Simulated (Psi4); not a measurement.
# UB2PLYP/def2-SVPD (density fitting for correlation) run of TiF3 (SMILES [F][Ti]([F])[F])

What is the vertical electron affinity of TiF3 at UB2PLYP/def2-SVPD (density fitting for correlation)? 

The results are computed with Psi4 1.11.

2 further runs of the same task are left out: 2 set aside as unsound or not needed.

## 1. The structure to begin with

TiF3: 4 atoms, total charge 0, spin state doublet. As SMILES, `[F][Ti]([F])[F]`. The shape comes from GFN2-xTB, which is rough for such elements, and wasn't checked as a minimum.

Bond lengths: Ti1–F2 1.693 Å, Ti1–F3 1.693 Å, Ti1–F4 1.693 Å. Angles: F2–Ti1–F3 120.0°, F2–Ti1–F4 120.0°, F3–Ti1–F4 120.0°.

## 2. The energy at UB2PLYP/def2-SVPD (density fitting for correlation)

f3ti.xyz

```xyz
4
F3Ti
Ti     0.000040     0.000040    -0.000230
F      1.692990    -0.024400     0.011610
F     -0.825510     1.478230    -0.015120
F     -0.867520    -1.453870     0.003740
```

run.py

```python
import psi4

psi4.set_memory('1600 MB')
psi4.set_num_threads(1)
psi4.core.set_output_file('psi4.out', False)

with open('f3ti.xyz') as f:
    atoms = ''.join(f.readlines()[2:])
molecule = psi4.geometry('0 2\n' + atoms + 'symmetry c1\nno_reorient\nno_com')

psi4.set_options({
    'basis': 'def2-SVPD',
    'reference': 'uks',
    'puream': True,
    'e_convergence': 1e-09,
    'd_convergence': 1e-08,
    'scf_type': 'pk',
    'dft_radial_points': 99,
    'dft_spherical_points': 590,
    'num_frozen_docc': 8,
    'maxiter': 200,
})

E, wfn = psi4.energy('B2PLYP', return_wfn=True)
print('E =', round(E, 9))
```

Run with:

```bash
python run.py
```

psi4.out:

```text
=> Loading Basis Set <=

    Name: DEF2-SVPD
    Role: ORBITAL
    Keyword: BASIS

         ---------------------------------------------------------
                                   SCF
                              UKS Reference
                        1 Threads,   1525 MiB Core
         ---------------------------------------------------------

  ==> Geometry <==

    Molecular point group: c1
    Full point group: C1

    Geometry (in Angstrom), charge = 0, multiplicity = 2:

       Center              X                  Y                   Z               Mass
    ------------   -----------------  -----------------  -----------------  -----------------
         TI           0.000040000000     0.000040000000    -0.000230000000    47.947941980000
         F            1.692990000000    -0.024400000000     0.011610000000    18.998403162730
         F           -0.825510000000     1.478230000000    -0.015120000000    18.998403162730
         F           -0.867520000000    -1.453870000000     0.003740000000    18.998403162730

  Running in c1 symmetry.

  Rotational constants: A =      0.20638  B =      0.20632  C =      0.10317 [cm^-1]
  Rotational constants: A =   6187.15262  B =   6185.25403  C =   3093.10170 [MHz]
  Nuclear repulsion =  229.498597345237783

  Charge       = 0
  Multiplicity = 2
  Electrons    = 49
  Nalpha       = 25
  Nbeta        = 24

  ==> Algorithm <==

  SCF Algorithm Type is PK.
  DIIS enabled.
  MOM disabled.
  Fractional occupation disabled.
  Guess Type is SAD.
  Energy threshold   = 1.00e-09
  Density threshold  = 1.00e-08
  Integral threshold = 1.00e-12

  ==> Primary Basis <==

  Basis Set: DEF2-SVPD
    Blend: DEF2-SVPD
    Number of shells: 39
    Number of basis functions: 103
    Number of Cartesian functions: 114
    Spherical Harmonics?: true
    Max angular momentum: 3

  ==> DFT Potential <==

   => LibXC <=

    Version 7.1.2

   => Composite Functional: B2PLYP <=

    B2PLYP Double Hybrid Exchange-Correlation Functional

    Deriv               =              1
    GGA                 =           TRUE
    Meta                =          FALSE

    Exchange Hybrid     =           TRUE
    MP2 Hybrid          =           TRUE

   => Exchange Functionals <=

    0.4700     XC_GGA_X_B88

   => Exact (HF) Exchange <=

    0.5300               HF

   => Correlation Functionals <=

    0.7300     XC_GGA_C_LYP

   => MP2 Correlation <=

    0.2700       MP2

   => LibXC Density Thresholds  <==

    XC_GGA_C_LYP:  1.00E-14
    XC_GGA_X_B88:  1.00E-15

   => Molecular Quadrature <=

    Radial Scheme          =       TREUTLER
    Pruning Scheme         =           NONE
    Nuclear Scheme         =       TREUTLER

    Blocking Scheme        =         OCTREE
    BS radius alpha        =              1
    Pruning alpha          =              1
    Radial Points          =             99
    Spherical Points       =            590
    Total Points           =         227099
    Total Blocks           =           1702
    Max Points             =            256
    Max Functions          =            101
    Weights Tolerance      =       1.00E-15

  ==> Integral Setup <==

  Using in-core PK algorithm.
   Calculation information:
      Number of atoms:                   4
      Number of AO shells:              39
      Number of primitives:             75
      Number of atomic orbitals:       114
      Number of basis functions:       103

      Integral cutoff                 1.00e-12
      Number of threads:                 1

  Performing in-core PK
  Using 28692092 doubles for integral storage.
  We computed 280686 shell quartets total.
  Whereas there are 304590 unique shell quartets.

  ==> DiskJK: Disk-Based J/K Matrices <==

    J tasked:                  Yes
    K tasked:                  Yes
    wK tasked:                  No
    Memory [MiB]:              858
    Schwarz Cutoff:          1E-12

  Cached 50.0% of DFT collocation blocks in 0.267 [GiB].

  Minimum eigenvalue in the overlap matrix is 1.9819550141E-03.
  Reciprocal condition number of the overlap matrix is 3.8672303513E-04.
    Using symmetric orthogonalization.

  ==> Pre-Iterations <==

  SCF Guess: Superposition of Atomic Densities via on-the-fly atomic UHF (no occupation information).

   -------------------------
    Irrep   Nso     Nmo
   -------------------------
     A        103     103
   -------------------------
    Total     103     103
   -------------------------

  ==> Iterations <==

                        Total Energy        Delta E     RMS |[F,P]|

   @UKS iter SAD: -1146.89749069778918   -1.14690e+03   0.00000e+00
   @UKS iter   1: -1147.91553975190959   -1.01805e+00   8.41336e-03 DIIS/ADIIS
   @UKS iter   2: -1147.24144207813856    6.74098e-01   1.65623e-02 DIIS/ADIIS
   @UKS iter   3: -1148.17768994738026   -9.36248e-01   1.12923e-03 DIIS/ADIIS
   @UKS iter   4: -1148.18316012805280   -5.47018e-03   3.35095e-04 DIIS/ADIIS
   @UKS iter   5: -1148.18400343845542   -8.43310e-04   6.53512e-05 DIIS
   @UKS iter   6: -1148.18412772165698   -1.24283e-04   1.32765e-05 DIIS
   @UKS iter   7: -1148.18413129912710   -3.57747e-06   2.62215e-06 DIIS
   @UKS iter   8: -1148.18413137736070   -7.82336e-08   8.29041e-07 DIIS
   @UKS iter   9: -1148.18413138181813   -4.45743e-09   5.51902e-07 DIIS
   @UKS iter  10: -1148.18413138325445   -1.43632e-09   1.30470e-07 DIIS
   @UKS iter  11: -1148.18413138344340   -1.88948e-10   2.63884e-08 DIIS
   @UKS iter  12: -1148.18413138345568   -1.22782e-11   6.09402e-09 DIIS
  Energy and wave function converged.

  ==> Post-Iterations <==

   Electrons on quadrature grid:
      Nalpha   =   24.9999991968 ; deviation = -8.032e-07
      Nbeta    =   23.9999991922 ; deviation = -8.078e-07
      Ntotal   =   48.9999983890 ; deviation = -1.611e-06

   @Spin Contamination Metric:   2.166481594E-03
   @S^2 Expected:                7.500000000E-01
   @S^2 Observed:                7.521664816E-01
   @S   Expected:                5.000000000E-01
   @S   Observed:                5.000000000E-01

    Orbital Energies [Eh]
    ---------------------

    Alpha Occupied:

       1A   -180.797706     2A    -25.363933     3A    -25.363902
       4A    -25.363891     5A    -20.637809     6A    -17.212096
       7A    -17.210461     8A    -17.210461     9A     -2.693214
      10A     -1.751319    11A     -1.751312    12A     -1.728834
      13A     -1.318878    14A     -1.287391    15A     -1.287372
      16A     -0.579465    17A     -0.579461    18A     -0.578568
      19A     -0.544951    20A     -0.544936    21A     -0.529304
      22A     -0.525027    23A     -0.525025    24A     -0.520932
      25A     -0.323591

    Alpha Virtual:

      26A      0.002491    27A      0.002497    28A      0.008179
      29A      0.023745    30A      0.048829    31A      0.048837
      32A      0.062085    33A      0.062099    34A      0.139986
      35A      0.168165    36A      0.168166    37A      0.185785
      38A      0.204618    39A      0.204622    40A      0.237994
      41A      0.273123    42A      0.273131    43A      0.276779
      44A      0.279500    45A      0.322445    46A      0.322457
      47A      0.324689    48A      0.472812    49A      0.472840
      50A      0.545381    51A      0.545410    52A      0.594705
      53A      0.621123    54A      0.621157    55A      0.665461
      56A      0.672718    57A      0.751540    58A      0.751573
      59A      0.785487    60A      0.789767    61A      0.789783
      62A      0.902303    63A      0.918759    64A      0.918783
      65A      0.937169    66A      0.937194    67A      0.971415
      68A      1.111402    69A      1.111427    70A      1.410812
      71A      1.423909    72A      1.457805    73A      1.504883
      74A      1.504943    75A      1.659621    76A      1.659746
      77A      1.803183    78A      1.803198    79A      1.841370
      80A      1.856222    81A      1.856250    82A      1.895113
      83A      1.950035    84A      1.950066    85A      1.952511
      86A      1.970333    87A      1.970410    88A      2.046641
      89A      3.432364    90A      3.432399    91A      3.440277
      92A      3.440280    93A      3.447978    94A      3.470661
      95A      3.514178    96A      3.514206    97A      3.533336
      98A      3.533388    99A      3.541584   100A      3.687891
     101A      3.687940   102A      3.754185   103A      3.944148

    Beta Occupied:

       1A   -180.796875     2A    -25.364610     3A    -25.364579
       4A    -25.364568     5A    -20.625661     6A    -17.203827
       7A    -17.203827     8A    -17.192446     9A     -2.651122
      10A     -1.721503    11A     -1.721495    12A     -1.652317
      13A     -1.319646    14A     -1.286001    15A     -1.285982
      16A     -0.577915    17A     -0.577913    18A     -0.568693
      19A     -0.546080    20A     -0.546065    21A     -0.530757
      22A     -0.525532    23A     -0.525531    24A     -0.522609

    Beta Virtual:

      25A     -0.038992    26A      0.015632    27A      0.015638
      28A      0.032217    29A      0.039768    30A      0.052260
      31A      0.052271    32A      0.076230    33A      0.076243
      34A      0.165526    35A      0.168736    36A      0.168736
      37A      0.203258    38A      0.203262    39A      0.208495
      40A      0.247284    41A      0.273054    42A      0.273061
      43A      0.275917    44A      0.282860    45A      0.326336
      46A      0.326350    47A      0.338956    48A      0.475918
      49A      0.475946    50A      0.546174    51A      0.546204
      52A      0.612389    53A      0.623196    54A      0.623231
      55A      0.672066    56A      0.673709    57A      0.754366
      58A      0.754399    59A      0.790164    60A      0.790906
      61A      0.790921    62A      0.902251    63A      0.919558
      64A      0.919582    65A      0.941354    66A      0.941379
      67A      1.006422    68A      1.119585    69A      1.119609
      70A      1.411515    71A      1.423843    72A      1.471542
      73A      1.505896    74A      1.505957    75A      1.668978
      76A      1.669097    77A      1.811083    78A      1.811093
      79A      1.872801    80A      1.872811    81A      1.881489
      82A      1.895707    83A      1.953134    84A      1.953165
      85A      1.957397    86A      1.970782    87A      1.970857
      88A      2.051783    89A      3.431275    90A      3.431311
      91A      3.439401    92A      3.439404    93A      3.446935
      94A      3.469561    95A      3.513467    96A      3.513496
      97A      3.532707    98A      3.532759    99A      3.541898
     100A      3.688153   101A      3.688201   102A      3.754121
     103A      3.944818

    Final Occupation by Irrep:
              A
    DOCC [    24 ]
    SOCC [     1 ]
    NA   [    25 ]
    NB   [    24 ]

  @UKS Final Energy: -1148.18413138345568

   => Energetics <=

    Nuclear Repulsion Energy =            229.4985973452377834
    One-Electron Energy =               -2038.3955047048925735
    Two-Electron Energy =                 695.8229294799091349
    DFT Exchange-Correlation Energy =     -35.1101535037100376
    Empirical Dispersion Energy =           0.0000000000000000
    VV10 Nonlocal Energy =                  0.0000000000000000
    Total Energy =                      -1148.1841313834556786

  UHF NO Occupations:
  HONO-2 :   23  A 1.9998118
  HONO-1 :   24  A 1.9995785
  HONO-0 :   25  A 1.0000000
  LUNO+0 :   26  A 0.0004215
  LUNO+1 :   27  A 0.0001882
  LUNO+2 :   28  A 0.0001212
  LUNO+3 :   29  A 0.0001212

Computation Completed

Properties will be evaluated at   0.000000,   0.000000,   0.000000 [a0]

Properties computed using the SCF density matrix

 Multipole Moments:

 ------------------------------------------------------------------------------------
     Multipole            Electronic (a.u.)      Nuclear  (a.u.)        Total (a.u.)
 ------------------------------------------------------------------------------------

 L = 1.  Multiply by 2.5417464519 to convert [e a0] to [Debye]
 Dipole X            :         -0.0009301            0.0009827            0.0000525
 Dipole Y            :         -0.0009698            0.0009827            0.0000128
 Dipole Z            :          0.0049526           -0.0056503           -0.0006977
 Magnitude           :                                                    0.0006998

 ------------------------------------------------------------------------------------

	total time  =         29 seconds =       0.48 minutes

   => Loading Basis Set <=

    Name: (DEF2-SVPD AUX)
    Role: RIFIT
    Keyword: DF_BASIS_MP2

	 --------------------------------------------------------
	                          DF-MP2
	      2nd-Order Density-Fitted Moller-Plesset Theory
	              UMP2 Wavefunction,   1 Threads

	 --------------------------------------------------------

	 --------------------------------------------------------
	                 NBF =   103, NAUX =   344
	 --------------------------------------------------------
	   CLASS    FOCC     OCC    AOCC    AVIR     VIR    FVIR
	   ALPHA       8      25      17      78      78       0
	    BETA       8      24      16      79      79       0
	 --------------------------------------------------------

	-----------------------------------------------------------
	 ==================> DF-MP2 Energies <====================
	-----------------------------------------------------------
	 Reference Energy          =   -1148.1841313834556786 [Eh]
	 Singles Energy            =      -0.0000000000000000 [Eh]
	 Same-Spin Energy          =      -0.3190268704472725 [Eh]
	 Opposite-Spin Energy      =      -0.7455169339437352 [Eh]
	 Correlation Energy        =      -1.0645438043910076 [Eh]
	 Total Energy              =   -1149.2486751878466293 [Eh]
	-----------------------------------------------------------
	 ================> DF-SCS-MP2 Energies <==================
	-----------------------------------------------------------
	 SCS Same-Spin Scale       =       0.3333333333333333 [-]
	 SCS Opposite-Spin Scale   =       1.2000000000000000 [-]
	 SCS Same-Spin Energy      =      -0.1063422901490908 [Eh]
	 SCS Opposite-Spin Energy  =      -0.8946203207324822 [Eh]
	 SCS Correlation Energy    =      -1.0009626108815730 [Eh]
	 SCS Total Energy          =   -1149.1850939943371941 [Eh]
	-----------------------------------------------------------

    B2PLYP Energy Summary
    ---------------------
    DFT Reference Energy                  = -1148.1841313834556786
    Scaled MP2 Correlation                =    -0.2874268271855721
    @Final double-hybrid DFT total energy = -1148.4715582106412057

	total time  =          1 seconds =       0.02 minutes
```

Standard output:

```text
E = -1148.471558211
```

Run time: 33 s. Hardware: 1 thread of Intel Xeon at 2.70GHz, shared host; peak memory 0.72 GiB.

(Continued in part 2 of 2.)
